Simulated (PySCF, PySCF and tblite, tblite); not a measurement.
# C4H6O3: conformers and averaged spectra, part 3 of 3

PySCF and tblite. Atoms count from 0.

## (15) Shieldings, conformer 2: PW91/def2-SVP

Job settings and geometry (Å):

```
{"job": {"xc": "PW91", "basis": "def2-SVP", "kind": "nmr", "pop": false}, "charge": 0, "multiplicity": 1}
C     -2.317186     0.082149     0.002701
O     -1.431098    -1.004727     0.184469
C     -0.125962    -0.781057     0.049994
C      0.496204     0.368315    -0.244849
C      1.945378     0.462124    -0.359593
O      2.546460     1.475798    -0.625035
O      2.592074    -0.702849    -0.140263
H     -2.234068     0.490494    -1.007924
H     -2.119463     0.873910     0.729993
H     -3.317964    -0.316376     0.156716
H      0.440444    -1.688660     0.214232
H     -0.024775     1.296167    -0.416999
H      3.545568    -0.554803    -0.234342
```

The program printed:

```text
coarse grid: 11328 points
cycle   1  E = -380.9449518105  dE =  1.092e+00  |g| = 1.118e+00  |ddm| = 3.943e+00
cycle   2  E = -379.8739099036  dE =  1.071e+00  |g| = 2.459e+00  |ddm| = 4.338e+00
cycle   3  E = -381.0807686923  dE = -1.207e+00  |g| = 7.074e-01  |ddm| = 3.545e+00
cycle   4  E = -381.1833409739  dE = -1.026e-01  |g| = 1.557e-01  |ddm| = 7.650e-01
cycle   5  E = -381.1855914569  dE = -2.250e-03  |g| = 9.942e-02  |ddm| = 1.983e-01
cycle   6  E = -381.1876328052  dE = -2.041e-03  |g| = 4.073e-02  |ddm| = 1.275e-01
cycle   7  E = -381.1880457509  dE = -4.129e-04  |g| = 1.003e-02  |ddm| = 4.822e-02
cycle   8  E = -381.1880683070  dE = -2.256e-05  |g| = 2.408e-03  |ddm| = 1.128e-02
cycle   9  E = -381.1880696979  dE = -1.391e-06  |g| = 5.761e-04  |ddm| = 3.364e-03
final grid: 110688 points
cycle  10  E = -381.2867729966  dE = -3.937e-05  |g| = 1.491e-02  |ddm| = 5.189e-02
cycle  11  E = -381.2865882392  dE =  1.848e-04  |g| = 3.400e-02  |ddm| = 4.011e-02
cycle  12  E = -381.2868112652  dE = -2.230e-04  |g| = 5.711e-03  |ddm| = 3.217e-02
cycle  13  E = -381.2868183403  dE = -7.075e-06  |g| = 9.904e-04  |ddm| = 5.568e-03
cycle  14  E = -381.2868184964  dE = -1.561e-07  |g| = 4.099e-04  |ddm| = 1.188e-03
cycle  15  E = -381.2868185278  dE = -3.147e-08  |g| = 2.030e-04  |ddm| = 6.247e-04
cycle  16  E = -381.2868185383  dE = -1.042e-08  |g| = 3.455e-05  |ddm| = 2.329e-04
cycle  17  E = -381.2868185385  dE = -2.717e-10  |g| = 9.610e-06  |ddm| = 4.005e-05
converged SCF energy = -381.2868185385

GIAO shielding tensors (ppm)
atom      isotropic    diamagn.    paramagn.     s11        s22        s33       span
  0 C      137.482     245.290    -107.809    108.311    120.129    184.005     75.694
  1 O      197.527     391.820    -194.293     74.242    186.877    331.462    257.220
  2 C       35.798     256.268    -220.470    -56.077     47.805    115.665    171.742
  3 C       99.649     257.524    -157.875     36.956    105.433    156.558    119.602
  4 C       37.078     253.772    -216.694    -50.395     69.811     91.818    142.213
  5 O      -62.716     393.912    -456.629   -292.018   -165.990    269.860    561.878
  6 O      157.064     386.524    -229.460     27.391    167.701    276.099    248.708
  7 H       28.145      30.649      -2.504     25.362     26.161     32.912      7.550
  8 H       28.147      31.085      -2.937     25.369     26.160     32.913      7.544
  9 H       27.681      27.840      -0.159     24.071     26.518     32.453      8.383
 10 H       24.073      32.829      -8.757     20.672     23.209     28.336      7.664
 11 H       27.146      36.409      -9.264     24.381     25.623     31.433      7.052
 12 H       26.913      28.515      -1.602     21.097     25.206     34.436     13.339
```

Run time: 12 s. Hardware: 1 thread of AMD EPYC 9R45, shared host; peak memory 0.61 GiB.

This run: HOMO -5.91 eV, LUMO -1.58 eV; dipole 2.48 D.

## (16) Single-point energy, conformer 2: r2SCAN/def2-SVPD

Changed since step 15:

```diff
@@ -1,2 +1,2 @@
-{"job": {"xc": "PW91", "basis": "def2-SVP", "kind": "nmr", "pop": false}, "charge": 0, "multiplicity": 1}
+{"job": {"xc": "r2SCAN", "basis": "def2-SVPD", "kind": "sp"}, "charge": 0, "multiplicity": 1}
 C     -2.317186     0.082149     0.002701
```

The program printed:

```text
coarse grid: 51096 points
cycle   1  E = -381.0438140505  dE =  1.040e+00  |g| = 9.942e-01  |ddm| = 6.209e+00
cycle   2  E = -380.3322970827  dE =  7.115e-01  |g| = 2.062e+00  |ddm| = 5.258e+00
cycle   3  E = -381.1797303924  dE = -8.474e-01  |g| = 5.082e-01  |ddm| = 4.720e+00
cycle   4  E = -381.2325742672  dE = -5.284e-02  |g| = 1.205e-01  |ddm| = 7.681e-01
cycle   5  E = -381.2342501700  dE = -1.676e-03  |g| = 6.719e-02  |ddm| = 2.356e-01
cycle   6  E = -381.2352268979  dE = -9.767e-04  |g| = 2.414e-02  |ddm| = 1.186e-01
cycle   7  E = -381.2353707847  dE = -1.439e-04  |g| = 6.386e-03  |ddm| = 4.294e-02
cycle   8  E = -381.2353799855  dE = -9.201e-06  |g| = 1.307e-03  |ddm| = 1.124e-02
final grid: 110688 points
cycle   9  E = -381.2363642265  dE =  6.176e-07  |g| = 3.651e-03  |ddm| = 1.948e-02
cycle  10  E = -381.2363549689  dE =  9.258e-06  |g| = 7.593e-03  |ddm| = 1.354e-02
cycle  11  E = -381.2363665164  dE = -1.155e-05  |g| = 1.516e-03  |ddm| = 1.028e-02
cycle  12  E = -381.2363669915  dE = -4.750e-07  |g| = 2.157e-04  |ddm| = 2.254e-03
cycle  13  E = -381.2363670012  dE = -9.758e-09  |g| = 3.498e-05  |ddm| = 3.380e-04
cycle  14  E = -381.2363670014  dE = -1.572e-10  |g| = 2.355e-05  |ddm| = 7.435e-05
converged SCF energy = -381.2363670014
```

It took 20 s on 1 thread of AMD EPYC 9R45, shared host; peak memory 0.49 GiB.

Key values: HOMO -6.52 eV, LUMO -1.75 eV; dipole 2.85 D.

## (17) Shieldings, conformer 3: PW91/def2-SVP

Job settings and geometry (Å):

```
{"job": {"xc": "PW91", "basis": "def2-SVP", "kind": "nmr", "pop": false}, "charge": 0, "multiplicity": 1}
C     -2.592461    -0.066429    -0.311603
O     -1.336527     0.490926    -0.642681
C     -0.280299     0.011296     0.016318
C      0.970554     0.443200    -0.189651
C      2.068574    -0.134065     0.572441
O      1.973767    -1.001350     1.410127
O      3.255284     0.410810     0.245202
H     -2.613963    -1.140669    -0.516075
H     -3.325005     0.437118    -0.939239
H     -2.834503     0.104422     0.741253
H     -0.455275    -0.767658     0.753966
H      1.206779     1.211483    -0.905484
H      3.958685     0.001404     0.771978
```

The program printed:

```text
coarse grid: 11328 points
cycle   1  E = -380.9396994837  dE =  1.092e+00  |g| = 1.125e+00  |ddm| = 3.972e+00
cycle   2  E = -379.9292132554  dE =  1.010e+00  |g| = 2.420e+00  |ddm| = 4.160e+00
cycle   3  E = -381.0879205029  dE = -1.159e+00  |g| = 6.812e-01  |ddm| = 3.388e+00
cycle   4  E = -381.1817183531  dE = -9.380e-02  |g| = 1.481e-01  |ddm| = 7.077e-01
cycle   5  E = -381.1845956532  dE = -2.877e-03  |g| = 7.589e-02  |ddm| = 1.795e-01
cycle   6  E = -381.1860447787  dE = -1.449e-03  |g| = 1.647e-02  |ddm| = 9.179e-02
cycle   7  E = -381.1860793965  dE = -3.462e-05  |g| = 1.129e-02  |ddm| = 2.657e-02
cycle   8  E = -381.1861130755  dE = -3.368e-05  |g| = 2.883e-03  |ddm| = 1.378e-02
cycle   9  E = -381.1861149619  dE = -1.886e-06  |g| = 6.090e-04  |ddm| = 3.175e-03
final grid: 110688 points
cycle  10  E = -381.2847407906  dE = -2.215e-05  |g| = 1.440e-02  |ddm| = 4.155e-02
cycle  11  E = -381.2845707481  dE =  1.700e-04  |g| = 3.259e-02  |ddm| = 4.083e-02
cycle  12  E = -381.2847757437  dE = -2.050e-04  |g| = 6.045e-03  |ddm| = 3.206e-02
cycle  13  E = -381.2847836606  dE = -7.917e-06  |g| = 9.604e-04  |ddm| = 5.758e-03
cycle  14  E = -381.2847838416  dE = -1.810e-07  |g| = 2.138e-04  |ddm| = 9.865e-04
cycle  15  E = -381.2847838483  dE = -6.685e-09  |g| = 1.303e-04  |ddm| = 3.433e-04
cycle  16  E = -381.2847838523  dE = -4.016e-09  |g| = 3.723e-05  |ddm| = 1.714e-04
cycle  17  E = -381.2847838526  dE = -3.250e-10  |g| = 8.559e-06  |ddm| = 4.125e-05
converged SCF energy = -381.2847838526

GIAO shielding tensors (ppm)
atom      isotropic    diamagn.    paramagn.     s11        s22        s33       span
  0 C      132.912     242.279    -109.366    100.747    108.770    189.221     88.474
  1 O      208.999     391.518    -182.519     80.080    235.713    311.205    231.125
  2 C       33.848     258.637    -224.790    -50.242     49.876    101.910    152.153
  3 C       97.080     256.815    -159.735     24.736    110.705    155.799    131.063
  4 C       34.770     256.333    -221.563    -50.190     65.374     89.126    139.316
  5 O      -10.308     404.182    -414.489   -203.481   -130.114    302.672    506.153
  6 O      139.668     381.232    -241.564     17.443    150.390    251.170    233.727
  7 H       27.929      29.159      -1.230     25.014     25.858     32.916      7.902
  8 H       27.832      27.524       0.308     24.424     26.239     32.832      8.407
  9 H       27.929      28.983      -1.055     25.009     25.856     32.921      7.911
 10 H       24.310      35.852     -11.543     21.730     22.341     28.857      7.127
 11 H       26.633      34.282      -7.649     24.307     25.193     30.400      6.093
 12 H       26.785      27.500      -0.716     21.428     25.205     33.720     12.292
```

Wall time 12 s (1 thread of AMD EPYC 9R45, shared host); peak memory 0.61 GiB.

This run: HOMO -5.77 eV, LUMO -1.64 eV; dipole 2.25 D.

## (18) Single-point energy, conformer 3: r2SCAN/def2-SVPD

Changed since step 17:

```diff
@@ -1,2 +1,2 @@
-{"job": {"xc": "PW91", "basis": "def2-SVP", "kind": "nmr", "pop": false}, "charge": 0, "multiplicity": 1}
+{"job": {"xc": "r2SCAN", "basis": "def2-SVPD", "kind": "sp"}, "charge": 0, "multiplicity": 1}
 C     -2.592461    -0.066429    -0.311603
```

The program printed:

```text
coarse grid: 51096 points
cycle   1  E = -381.0386389619  dE =  1.038e+00  |g| = 1.001e+00  |ddm| = 5.596e+00
cycle   2  E = -380.3659051513  dE =  6.727e-01  |g| = 2.030e+00  |ddm| = 5.936e+00
cycle   3  E = -381.1833000203  dE = -8.174e-01  |g| = 4.826e-01  |ddm| = 5.279e+00
cycle   4  E = -381.2300856501  dE = -4.679e-02  |g| = 1.148e-01  |ddm| = 6.477e-01
cycle   5  E = -381.2320292752  dE = -1.944e-03  |g| = 4.915e-02  |ddm| = 2.212e-01
cycle   6  E = -381.2326307174  dE = -6.014e-04  |g| = 8.524e-03  |ddm| = 8.784e-02
cycle   7  E = -381.2326459046  dE = -1.519e-05  |g| = 3.062e-03  |ddm| = 1.612e-02
cycle   8  E = -381.2326480561  dE = -2.152e-06  |g| = 8.890e-04  |ddm| = 5.683e-03
final grid: 110688 points
cycle   9  E = -381.2337130901  dE =  8.359e-07  |g| = 3.506e-03  |ddm| = 2.004e-02
cycle  10  E = -381.2337011683  dE =  1.192e-05  |g| = 8.069e-03  |ddm| = 1.414e-02
cycle  11  E = -381.2337154741  dE = -1.431e-05  |g| = 9.430e-04  |ddm| = 1.072e-02
cycle  12  E = -381.2337156658  dE = -1.917e-07  |g| = 1.362e-04  |ddm| = 1.243e-03
cycle  13  E = -381.2337156696  dE = -3.842e-09  |g| = 3.338e-05  |ddm| = 2.240e-04
cycle  14  E = -381.2337156697  dE = -1.148e-10  |g| = 2.464e-05  |ddm| = 7.245e-05
converged SCF energy = -381.2337156697
```

Run time: 19 s. Hardware: 1 thread of AMD EPYC 9R45, shared host; peak memory 0.49 GiB.

Key values: HOMO -6.26 eV, LUMO -1.84 eV; dipole 2.57 D.

## (19) Shieldings, conformer 4: PW91/def2-SVP

Job settings and geometry (Å):

```
{"job": {"xc": "PW91", "basis": "def2-SVP", "kind": "nmr", "pop": false}, "charge": 0, "multiplicity": 1}
C      2.495803     0.344105    -0.099644
O      1.463832    -0.563169     0.227665
C      0.211543    -0.120570     0.080337
C     -0.854567    -0.877489     0.368957
C     -2.220732    -0.403699     0.206242
O     -3.210532    -1.048725     0.454570
O     -2.308991     0.862817    -0.262779
H      2.418633     0.672906    -1.140067
H      3.431777    -0.192374     0.042384
H      2.474232     1.218662     0.557316
H      0.082690     0.892019    -0.289474
H     -0.742342    -1.883694     0.737742
H     -3.245734     1.099699    -0.343291
```

The program printed:

```text
coarse grid: 11328 points
cycle   1  E = -380.9358648679  dE =  1.092e+00  |g| = 1.129e+00  |ddm| = 3.966e+00
cycle   2  E = -379.7802733120  dE =  1.156e+00  |g| = 2.515e+00  |ddm| = 4.544e+00
cycle   3  E = -381.0660928495  dE = -1.286e+00  |g| = 7.428e-01  |ddm| = 3.802e+00
cycle   4  E = -381.1809082458  dE = -1.148e-01  |g| = 1.532e-01  |ddm| = 7.937e-01
cycle   5  E = -381.1826647291  dE = -1.756e-03  |g| = 1.070e-01  |ddm| = 2.062e-01
cycle   6  E = -381.1850530315  dE = -2.388e-03  |g| = 4.280e-02  |ddm| = 1.394e-01
cycle   7  E = -381.1855349225  dE = -4.819e-04  |g| = 1.024e-02  |ddm| = 5.122e-02
cycle   8  E = -381.1855589656  dE = -2.404e-05  |g| = 2.598e-03  |ddm| = 1.216e-02
cycle   9  E = -381.1855606052  dE = -1.640e-06  |g| = 6.363e-04  |ddm| = 3.615e-03
final grid: 110688 points
cycle  10  E = -381.2834497262  dE = -2.162e-05  |g| = 1.429e-02  |ddm| = 4.020e-02
cycle  11  E = -381.2832828599  dE =  1.669e-04  |g| = 3.237e-02  |ddm| = 3.960e-02
cycle  12  E = -381.2834844710  dE = -2.016e-04  |g| = 5.798e-03  |ddm| = 3.133e-02
cycle  13  E = -381.2834915585  dE = -7.087e-06  |g| = 9.735e-04  |ddm| = 5.435e-03
cycle  14  E = -381.2834917198  dE = -1.613e-07  |g| = 3.409e-04  |ddm| = 1.102e-03
cycle  15  E = -381.2834917408  dE = -2.101e-08  |g| = 1.938e-04  |ddm| = 5.799e-04
cycle  16  E = -381.2834917508  dE = -1.006e-08  |g| = 2.818e-05  |ddm| = 2.144e-04
cycle  17  E = -381.2834917510  dE = -1.736e-10  |g| = 8.247e-06  |ddm| = 3.102e-05
converged SCF energy = -381.2834917510

GIAO shielding tensors (ppm)
atom      isotropic    diamagn.    paramagn.     s11        s22        s33       span
  0 C      133.193     242.372    -109.179    101.152    109.178    189.249     88.096
  1 O      211.248     390.288    -179.040     93.802    234.417    305.525    211.723
  2 C       34.436     259.046    -224.610    -47.220     48.290    102.237    149.457
  3 C       95.400     254.028    -158.628     26.343    111.675    148.181    121.839
  4 C       37.090     252.584    -215.495    -52.111     71.586     91.795    143.906
  5 O      -65.304     390.124    -455.428   -297.881   -167.566    269.536    567.418
  6 O      157.532     389.267    -231.735     29.515    165.037    278.044    248.529
  7 H       28.002      29.285      -1.283     25.098     25.986     32.923      7.825
  8 H       27.842      27.347       0.495     24.468     26.227     32.830      8.362
  9 H       27.972      29.061      -1.089     25.019     25.910     32.987      7.968
 10 H       24.316      35.643     -11.327     21.585     21.847     29.516      7.931
 11 H       26.736      33.471      -6.734     24.417     25.549     30.243      5.826
 12 H       27.009      29.417      -2.408     21.233     25.313     34.481     13.248
```

It took 12 s on 1 thread of AMD EPYC 9R45, shared host; peak memory 0.61 GiB.

This run: HOMO -5.82 eV, LUMO -1.68 eV; dipole 4.30 D.

## (20) Single-point energy, conformer 4: r2SCAN/def2-SVPD

Changed since step 19:

```diff
@@ -1,2 +1,2 @@
-{"job": {"xc": "PW91", "basis": "def2-SVP", "kind": "nmr", "pop": false}, "charge": 0, "multiplicity": 1}
+{"job": {"xc": "r2SCAN", "basis": "def2-SVPD", "kind": "sp"}, "charge": 0, "multiplicity": 1}
 C      2.495803     0.344105    -0.099644
```

The program printed:

```text
coarse grid: 51096 points
cycle   1  E = -381.0355246131  dE =  1.036e+00  |g| = 1.004e+00  |ddm| = 5.435e+00
cycle   2  E = -380.2732647849  dE =  7.623e-01  |g| = 2.106e+00  |ddm| = 4.951e+00
cycle   3  E = -381.1704765700  dE = -8.972e-01  |g| = 5.318e-01  |ddm| = 4.485e+00
cycle   4  E = -381.2292754669  dE = -5.880e-02  |g| = 1.202e-01  |ddm| = 6.964e-01
cycle   5  E = -381.2308165000  dE = -1.541e-03  |g| = 7.142e-02  |ddm| = 2.473e-01
cycle   6  E = -381.2319288299  dE = -1.112e-03  |g| = 2.522e-02  |ddm| = 1.288e-01
cycle   7  E = -381.2320949118  dE = -1.661e-04  |g| = 6.279e-03  |ddm| = 4.119e-02
cycle   8  E = -381.2321040165  dE = -9.105e-06  |g| = 1.457e-03  |ddm| = 1.036e-02
final grid: 110688 points
cycle   9  E = -381.2330918694  dE =  8.443e-07  |g| = 3.839e-03  |ddm| = 1.989e-02
cycle  10  E = -381.2330822462  dE =  9.623e-06  |g| = 7.677e-03  |ddm| = 1.380e-02
cycle  11  E = -381.2330944242  dE = -1.218e-05  |g| = 1.691e-03  |ddm| = 9.931e-03
cycle  12  E = -381.2330950294  dE = -6.052e-07  |g| = 2.242e-04  |ddm| = 1.993e-03
cycle  13  E = -381.2330950401  dE = -1.074e-08  |g| = 3.141e-05  |ddm| = 3.152e-04
cycle  14  E = -381.2330950403  dE = -1.373e-10  |g| = 2.026e-05  |ddm| = 6.706e-05
converged SCF energy = -381.2330950403
```

It took 19 s on 1 thread of AMD EPYC 9R45, shared host; peak memory 0.5 GiB.

In short: HOMO -6.33 eV, LUMO -1.86 eV; dipole 4.67 D.

## (21) Boltzmann average: properties at PW91/def2-SVP

Job settings and geometry (Å):

```
{"job": {"study": "conf", "smiles": "CO/C=C/C(=O)O", "search": {"seed": 1374, "n_embed": 150, "ff_keep": 22, "window": 3.0, "nmax": 10, "temps": [150, 200, 250, 298.15, 400], "t_ref": 298.15, "order": 0.002}, "level": {"nmr": {"xc": "PW91", "basis": "def2-SVP"}, "sp": {"xc": "r2SCAN", "basis": "def2-SVPD"}, "change": "PW91/def2-SVP; energies r2SCAN/def2-SVPD", "top": 4}, "kind": "conf"}, "charge": 0, "multiplicity": 1}
C     -2.287918    -0.082860     0.534084
O     -1.432847    -1.204088     0.426278
C     -0.137375    -0.983493     0.228006
C      0.510101     0.183741     0.109140
C      1.951099     0.190908    -0.105353
O      2.666086    -0.778693    -0.194251
O      2.436872     1.445186    -0.200214
H     -3.288481    -0.480558     0.691380
H     -2.268038     0.513964    -0.381660
H     -2.003180     0.545692     1.382024
H      0.418028    -1.911589     0.162657
H      0.036088     1.149222     0.161392
H      3.395176     1.413053    -0.342006
```

The program printed:

```text
conformer  sym    E(xTB)   E(DFT)   G(298.15 K)  weight  dipole/D
    1     Cs      0.000    0.000    0.000   0.5024    3.262
    2     Cs      0.526    0.106    0.143   0.3946    2.848
    3     Cs      1.930    1.863    1.205   0.0657    2.568
    4     Cs      2.875    2.238    1.542   0.0372    4.668

mean shielding (ppm) by class
class atoms           150 K      200 K      250 K   298.15 K      400 K
  0 C  0            137.147    137.067     136.93     136.77     136.43
  1 O  1            196.969    197.267    197.722    198.239    199.327
  2 C  2             35.211     35.204     35.174     35.135     35.048
  3 C  3            100.713    100.588    100.422    100.242     99.869
  4 C  4             36.081       36.1     36.101     36.096      36.08
  5 O  5            -31.804    -32.706    -33.189    -33.498     -33.98
  6 O  6            146.762    147.061    147.219    147.317    147.466
  7 H  7,8,9         27.986     27.984     27.982     27.979     27.973
  8 H  10            24.084     24.089     24.096     24.105     24.124
  9 H  11            27.044     27.039     27.028     27.014     26.985
 10 H  12            26.852     26.854     26.855     26.857      26.86
```

Against the first level, at 298 K (shieldings, ppm; largest changes first):

```
     atoms  WP04/pcSseg-1 in cyclohexane  PW91/def2-SVP  change
        C4                           1.1           36.1   +35.0
        C2                           1.7           35.1   +33.4
        O6                         123.7          147.3   +23.6
        C3                          76.9          100.2   +23.4
        C0                         115.2          136.8   +21.6
        O5                         -54.8          -33.5   +21.3
        O1                         180.1          198.2   +18.1
       H12                         25.77          26.86   +1.08
       H10                         24.31          24.11   -0.20
H7, H8, H9                         28.14          27.98   -0.16
```

Weights: from PBE0/def2-SVP in cyclohexane energies 1: 66 %, 2: 26 %, 3: 6 %, 4: 2 %; from r2SCAN/def2-SVPD energies 1: 50 %, 2: 39 %, 3: 7 %, 4: 4 % (with a dispersion term where the level has one and the same thermal terms, so they don't follow from the SCF energies alone).

## (22) Summary of results

What follows sums up all 3 parts.

| quantity | value |
| --- | --- |
| conformers | 4; the first in weight is no. 1 (Cs), 66 % at 298 K |
| root-mean-square dipole | 3.15 D |
| averaged 13C shifts (WP04/pcSseg-1 in cyclohexane) | 174.3, 173.7, 98.5, 60.2 ppm |
| averaged 1H shifts (WP04/pcSseg-1 in cyclohexane) | 7.68, 6.21, 4.89, 3.85 ppm |

At 298 K conformer 1 holds 66 % of the ensemble (85 % at 150 K, 56 % at 400 K). Among conformers over 5 %, C3 differs by 5.0 ppm, while the average moves by 1.1 ppm from 150 to 400 K. Protons on O, N, S or Se exchange and bind to solvent, so their values hold for the lone molecule only. Between WP04/pcSseg-1 in cyclohexane and PW91/def2-SVP, C4 changes most, by 35.0 ppm of raw shielding; the energies behind both averages, dispersion terms included where typed, rank the same conformer first.
